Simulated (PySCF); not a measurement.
# GaH2F: NMR shifts and electronic excitations at several levels of theory

Aim: compute the NMR shifts and electronic excitations of GaH2F (`[F][GaH2]`) at several levels, and see how far they spread and what each costs.

The runs use PySCF 2.14.0, with density-fitted response routines of our own; the level of theory stands in each step. All values are computed, except where a source is named. Atoms are numbered from 0 throughout.

### Step 1. The molecule as given

4 atoms, charge 0, multiplicity 1; geometry from: GFN2-xTB. The atoms were then displaced at random by about 0.01 Å, so the start is not that level's minimum.

Bonds of the start (Å): F0–Ga1 1.73, Ga1–H2 1.53, Ga1–H3 1.54.

### Step 2. Optimising the geometry at PBE0-D3(BJ)/def2-SVP

The job: settings as JSON, then the geometry in Å.

```
{"job": {"xc": "PBE0", "basis": "def2-SVP", "d3": "d3bj", "grid": 1, "shake": 0.01, "kind": "geom"}, "charge": 0, "multiplicity": 1}
F     -1.102310    -1.206270     0.001190
Ga     0.065860     0.069170    -0.007810
H      1.517850    -0.406040    -0.009510
H     -0.443400     1.517770    -0.016880
```

Launch:

```sh
$ OMP_NUM_THREADS=1 python probes_run.py task.json out
```

The driver reads the jobs from task.json and runs them one after another.

Log:

```text
step   0  E = -2025.24020775  max force = 0.011448
step   1  E = -2025.24088706  max force = 0.011695
step   2  E = -2025.24147016  max force = 0.003019
step   3  E = -2025.24147680  max force = 0.000870
step   4  E = -2025.24148555  max force = 0.000449
step   5  E = -2025.24149038  max force = 0.000298
optimisation converged
```

Run time: 4.5 s. Hardware: 1 thread of Arm Neoverse V2, shared host; peak memory 0.27 GiB.

Step by step:

```csv
step,energy from step 0 (eV),largest force component (eV/Å)
0,0.0000,0.5887
1,-0.0185,0.6014
2,-0.0344,0.1552
3,-0.0345,0.0447
4,-0.0348,0.0231
5,-0.0349,0.0153
```

Distances of close pairs at the start and the end, largest changes first:

```csv
bond,before (Å),after (Å),change (Å)
Ga1–H2,1.528,1.560,+0.032
F0–Ga1,1.730,1.759,+0.029
Ga1–H3,1.536,1.560,+0.024
```

The next job starts from the end point, and lists it.

```csv
at the end point,value
point group (found at 0.08 Å tolerance),C2v
"rotational constants (GHz, main isotopes)","123.2, 10.512, 9.686"
dipole moment (D),2.13
```

### Step 3. Nuclear shieldings: PBE0/6-31G*

The job: settings as JSON, then the geometry in Å.

```
{"job": {"kind": "nmr", "xc": "PBE0", "basis": "6-31G*", "pop": true}, "charge": 0, "multiplicity": 1}
F     -1.096682    -1.182701     0.006742
Ga     0.106649     0.099810    -0.001061
H      1.577750    -0.418169    -0.003710
H     -0.499823     1.536892    -0.003547
```

Method: GIAO PBE0/6-31G* NMR shielding, non-relativistic, gas phase.

Log:

```text
coarse grid: 17664 points
cycle   1  E = -2025.1833391915  dE = -5.274e-01  |g| = 7.773e-01  |ddm| = 1.761e+00
cycle   2  E = -2024.8058770261  dE =  3.775e-01  |g| = 1.673e+00  |ddm| = 1.645e+00
cycle   3  E = -2025.2765788043  dE = -4.707e-01  |g| = 1.591e-01  |ddm| = 1.209e+00
cycle   4  E = -2025.2795708945  dE = -2.992e-03  |g| = 6.316e-02  |ddm| = 1.204e-01
cycle   5  E = -2025.2799711075  dE = -4.002e-04  |g| = 5.221e-03  |ddm| = 2.366e-02
cycle   6  E = -2025.2799779729  dE = -6.865e-06  |g| = 4.617e-04  |ddm| = 5.327e-03
final grid: 35640 points
cycle   7  E = -2025.2799650921  dE = -8.383e-08  |g| = 3.897e-04  |ddm| = 1.271e-03
cycle   8  E = -2025.2799650813  dE =  1.084e-08  |g| = 5.487e-04  |ddm| = 7.187e-04
cycle   9  E = -2025.2799651185  dE = -3.715e-08  |g| = 5.277e-05  |ddm| = 3.240e-04
cycle  10  E = -2025.2799651190  dE = -5.348e-10  |g| = 2.720e-05  |ddm| = 6.737e-05
converged SCF energy = -2025.2799651190

GIAO shielding tensors (ppm)
atom      isotropic    diamagn.    paramagn.     s11        s22        s33       span
  0 F      246.816     466.355    -219.540     33.314    264.721    442.412    409.097
  1 Ga    1589.870    2639.492   -1049.622   1459.813   1477.963   1831.836    372.022
  2 H       25.495      26.809      -1.315     19.327     19.956     37.201     17.874
  3 H       25.491      26.806      -1.315     19.321     19.960     37.192     17.871
```

Run time: 2 s. Hardware: 1 thread of Arm Neoverse V2, shared host; peak memory 0.29 GiB.

The references, computed at this level on geometries of the same kind, shield at (ppm): 1H TMS 31.96, 19F CFCl3 198.9, 71Ga GaH4- 1880. Their shielding less the atom's gives the shift. The references are single molecules in the gas phase, so shifts against H2O, NH3, PH3, H3PO4 or CFCl3 are not on the usual liquid scales and can be off by tens of ppm. Shifts against hydride references such as AlH4− lie on their own scale. Atoms listed in one row are averaged.

```csv
atoms,environment,σ (ppm),δ (ppm)
"H2, H3",hydrogen on a Ga bonded to F,25.49,6.47
F0,fluorine bonded to Ga,246.8,-47.9
Ga1,"Ga bonded to F, 2 H",1590,290
```

The run also stored atomic charges by several schemes (e):

```csv
atoms,Mulliken,IAO,Hirshfeld,ESP fit
F0,-0.45,-0.53,-0.31,-0.38
Ga1,0.34,0.79,0.50,0.72
```

Mayer bond orders: F0–Ga1 0.93.

### Step 4. Nuclear shieldings: PBE0/def2-SVP

The job: settings as JSON, then the geometry in Å.

```
{"job": {"kind": "nmr", "xc": "PBE0", "basis": "def2-SVP", "pop": true}, "charge": 0, "multiplicity": 1}
F     -1.096682    -1.182701     0.006742
Ga     0.106649     0.099810    -0.001061
H      1.577750    -0.418169    -0.003710
H     -0.499823     1.536892    -0.003547
```

Method: GIAO PBE0/def2-SVP NMR shielding, non-relativistic, gas phase.

Log:

```text
coarse grid: 17664 points
cycle   1  E = -2025.1456762615  dE = -5.519e-01  |g| = 7.606e-01  |ddm| = 1.837e+00
cycle   2  E = -2024.8055657211  dE =  3.401e-01  |g| = 1.599e+00  |ddm| = 1.644e+00
cycle   3  E = -2025.2372536380  dE = -4.317e-01  |g| = 1.494e-01  |ddm| = 1.200e+00
cycle   4  E = -2025.2401145075  dE = -2.861e-03  |g| = 5.731e-02  |ddm| = 1.232e-01
cycle   5  E = -2025.2404788649  dE = -3.644e-04  |g| = 4.576e-03  |ddm| = 2.577e-02
cycle   6  E = -2025.2404842836  dE = -5.419e-06  |g| = 4.086e-04  |ddm| = 5.033e-03
final grid: 35640 points
cycle   7  E = -2025.2405110854  dE = -8.927e-08  |g| = 3.348e-04  |ddm| = 1.066e-03
cycle   8  E = -2025.2405110737  dE =  1.164e-08  |g| = 4.673e-04  |ddm| = 6.335e-04
cycle   9  E = -2025.2405111063  dE = -3.252e-08  |g| = 5.425e-05  |ddm| = 3.238e-04
cycle  10  E = -2025.2405111068  dE = -5.484e-10  |g| = 1.960e-05  |ddm| = 6.080e-05
converged SCF energy = -2025.2405111068

GIAO shielding tensors (ppm)
atom      isotropic    diamagn.    paramagn.     s11        s22        s33       span
  0 F      268.384     469.691    -201.307     60.882    285.530    458.739    397.856
  1 Ga    1488.057    2637.153   -1149.095   1299.646   1393.684   1770.842    471.196
  2 H       25.607      27.114      -1.507     19.811     20.261     36.749     16.938
  3 H       25.603      27.111      -1.509     19.805     20.264     36.739     16.935
```

Wall time 1.9 s (1 thread of Arm Neoverse V2, shared host); peak memory 0.3 GiB.

Key values: δ F0 -53.7, Ga1 332, H2 5.74 ppm (means over like atoms).

### Step 5. Shielding tensors: PBE0/def2-TZVP

The job: settings as JSON, then the geometry in Å.

```
{"job": {"kind": "nmr", "xc": "PBE0", "basis": "def2-TZVP", "pop": true}, "charge": 0, "multiplicity": 1}
F     -1.096682    -1.182701     0.006742
Ga     0.106649     0.099810    -0.001061
H      1.577750    -0.418169    -0.003710
H     -0.499823     1.536892    -0.003547
```

With the program's defaults for keys left out, this is: GIAO PBE0/def2-TZVP NMR shielding, non-relativistic, gas phase.

Log:

```text
coarse grid: 17664 points
cycle   1  E = -2025.5051527365  dE = -5.254e-01  |g| = 9.455e-01  |ddm| = 1.490e+00
cycle   2  E = -2025.1470580024  dE =  3.581e-01  |g| = 1.827e+00  |ddm| = 1.238e+00
cycle   3  E = -2025.6083141073  dE = -4.613e-01  |g| = 2.410e-01  |ddm| = 8.831e-01
cycle   4  E = -2025.6152835236  dE = -6.969e-03  |g| = 5.065e-02  |ddm| = 1.263e-01
cycle   5  E = -2025.6155204685  dE = -2.369e-04  |g| = 7.790e-03  |ddm| = 1.972e-02
cycle   6  E = -2025.6155326557  dE = -1.219e-05  |g| = 4.868e-04  |ddm| = 5.109e-03
cycle   7  E = -2025.6155327428  dE = -8.710e-08  |g| = 1.752e-04  |ddm| = 7.414e-04
final grid: 35640 points
cycle   8  E = -2025.6153882832  dE = -1.688e-07  |g| = 3.131e-04  |ddm| = 6.554e-04
cycle   9  E = -2025.6153882609  dE =  2.231e-08  |g| = 5.166e-04  |ddm| = 3.364e-04
cycle  10  E = -2025.6153882953  dE = -3.441e-08  |g| = 2.276e-05  |ddm| = 2.155e-04
cycle  11  E = -2025.6153882954  dE = -4.184e-11  |g| = 1.478e-05  |ddm| = 1.765e-05
converged SCF energy = -2025.6153882954

GIAO shielding tensors (ppm)
atom      isotropic    diamagn.    paramagn.     s11        s22        s33       span
  0 F      286.635     466.332    -179.696     96.023    297.289    466.594    370.571
  1 Ga    1408.750    2639.009   -1230.259   1188.485   1321.083   1716.681    528.197
  2 H       25.699      26.852      -1.153     20.139     20.393     36.565     16.427
  3 H       25.695      26.848      -1.153     20.133     20.396     36.557     16.425
```

It took 3.5 s on 1 thread of Arm Neoverse V2, shared host; peak memory 0.36 GiB.

Key values: δ F0 -107.8, Ga1 337, H2 5.78 ppm (means over like atoms).

### Step 6. Shielding tensors: PBE0/cc-pVDZ

The job: settings as JSON, then the geometry in Å.

```
{"job": {"kind": "nmr", "xc": "PBE0", "basis": "cc-pVDZ", "pop": true}, "charge": 0, "multiplicity": 1}
F     -1.096682    -1.182701     0.006742
Ga     0.106649     0.099810    -0.001061
H      1.577750    -0.418169    -0.003710
H     -0.499823     1.536892    -0.003547
```

Level: GIAO PBE0/cc-pVDZ NMR shielding, non-relativistic, gas phase.

Log:

```text
coarse grid: 17664 points
cycle   1  E = -2025.4529213065  dE = -5.163e-01  |g| = 6.599e-01  |ddm| = 3.412e+00
cycle   2  E = -2025.1313987737  dE =  3.215e-01  |g| = 1.495e+00  |ddm| = 3.322e+00
cycle   3  E = -2025.5354929088  dE = -4.041e-01  |g| = 4.964e-02  |ddm| = 2.196e+00
cycle   4  E = -2025.5361125321  dE = -6.196e-04  |g| = 2.202e-02  |ddm| = 1.748e-01
cycle   5  E = -2025.5362173138  dE = -1.048e-04  |g| = 2.976e-03  |ddm| = 5.858e-02
cycle   6  E = -2025.5362195015  dE = -2.188e-06  |g| = 2.262e-04  |ddm| = 6.930e-03
final grid: 35640 points
cycle   7  E = -2025.5362238367  dE = -5.341e-08  |g| = 2.907e-04  |ddm| = 1.246e-03
cycle   8  E = -2025.5362238123  dE =  2.443e-08  |g| = 4.859e-04  |ddm| = 1.031e-03
cycle   9  E = -2025.5362238523  dE = -4.006e-08  |g| = 1.362e-05  |ddm| = 6.696e-04
cycle  10  E = -2025.5362238524  dE = -5.093e-11  |g| = 2.212e-06  |ddm| = 3.153e-05
converged SCF energy = -2025.5362238524

GIAO shielding tensors (ppm)
atom      isotropic    diamagn.    paramagn.     s11        s22        s33       span
  0 F      264.739     469.153    -204.415     53.502    279.394    461.321    407.819
  1 Ga    1580.737    2637.786   -1057.049   1399.303   1525.906   1817.000    417.697
  2 H       25.454      27.153      -1.699     19.595     20.052     36.716     17.121
  3 H       25.450      27.149      -1.699     19.589     20.055     36.706     17.117
```

Wall time 2.1 s (1 thread of Arm Neoverse V2, shared host); peak memory 0.36 GiB.

Key values: δ F0 -63.8, Ga1 312, H2 5.84 ppm (means over like atoms).

### Step 7. Shielding tensors: PBE0/cc-pVTZ

The job: settings as JSON, then the geometry in Å.

```
{"job": {"kind": "nmr", "xc": "PBE0", "basis": "cc-pVTZ", "pop": true}, "charge": 0, "multiplicity": 1}
F     -1.096682    -1.182701     0.006742
Ga     0.106649     0.099810    -0.001061
H      1.577750    -0.418169    -0.003710
H     -0.499823     1.536892    -0.003547
```

With the program's defaults for keys left out, this is: GIAO PBE0/cc-pVTZ NMR shielding, non-relativistic, gas phase.

Log:

```text
coarse grid: 17664 points
cycle   1  E = -2025.5522380609  dE = -5.281e-01  |g| = 7.631e-01  |ddm| = 6.670e+00
cycle   2  E = -2025.2376556344  dE =  3.146e-01  |g| = 1.592e+00  |ddm| = 8.714e+00
cycle   3  E = -2025.6416073910  dE = -4.040e-01  |g| = 1.497e-01  |ddm| = 5.668e+00
cycle   4  E = -2025.6446058160  dE = -2.998e-03  |g| = 4.507e-02  |ddm| = 9.037e-01
cycle   5  E = -2025.6448306419  dE = -2.248e-04  |g| = 6.298e-03  |ddm| = 2.144e-01
cycle   6  E = -2025.6448386415  dE = -8.000e-06  |g| = 3.528e-04  |ddm| = 2.075e-02
final grid: 35640 points
cycle   7  E = -2025.6447124692  dE = -2.064e-07  |g| = 2.471e-04  |ddm| = 3.475e-03
cycle   8  E = -2025.6447124634  dE =  5.823e-09  |g| = 3.552e-04  |ddm| = 2.003e-03
cycle   9  E = -2025.6447124825  dE = -1.905e-08  |g| = 4.822e-05  |ddm| = 7.559e-04
cycle  10  E = -2025.6447124829  dE = -3.874e-10  |g| = 1.568e-05  |ddm| = 3.295e-04
converged SCF energy = -2025.6447124829

GIAO shielding tensors (ppm)
atom      isotropic    diamagn.    paramagn.     s11        s22        s33       span
  0 F      277.398     466.056    -188.658     80.766    295.586    455.840    375.074
  1 Ga    1481.965    2637.231   -1155.266   1282.513   1397.287   1766.095    483.583
  2 H       25.635      26.808      -1.173     20.065     20.251     36.590     16.525
  3 H       25.632      26.805      -1.173     20.059     20.254     36.582     16.522
```

Run time: 4.1 s. Hardware: 1 thread of Arm Neoverse V2, shared host; peak memory 0.38 GiB.

Key values: δ F0 -94.8, Ga1 320, H2 5.66 ppm (means over like atoms).

(Part 1 of 2 ends here.)
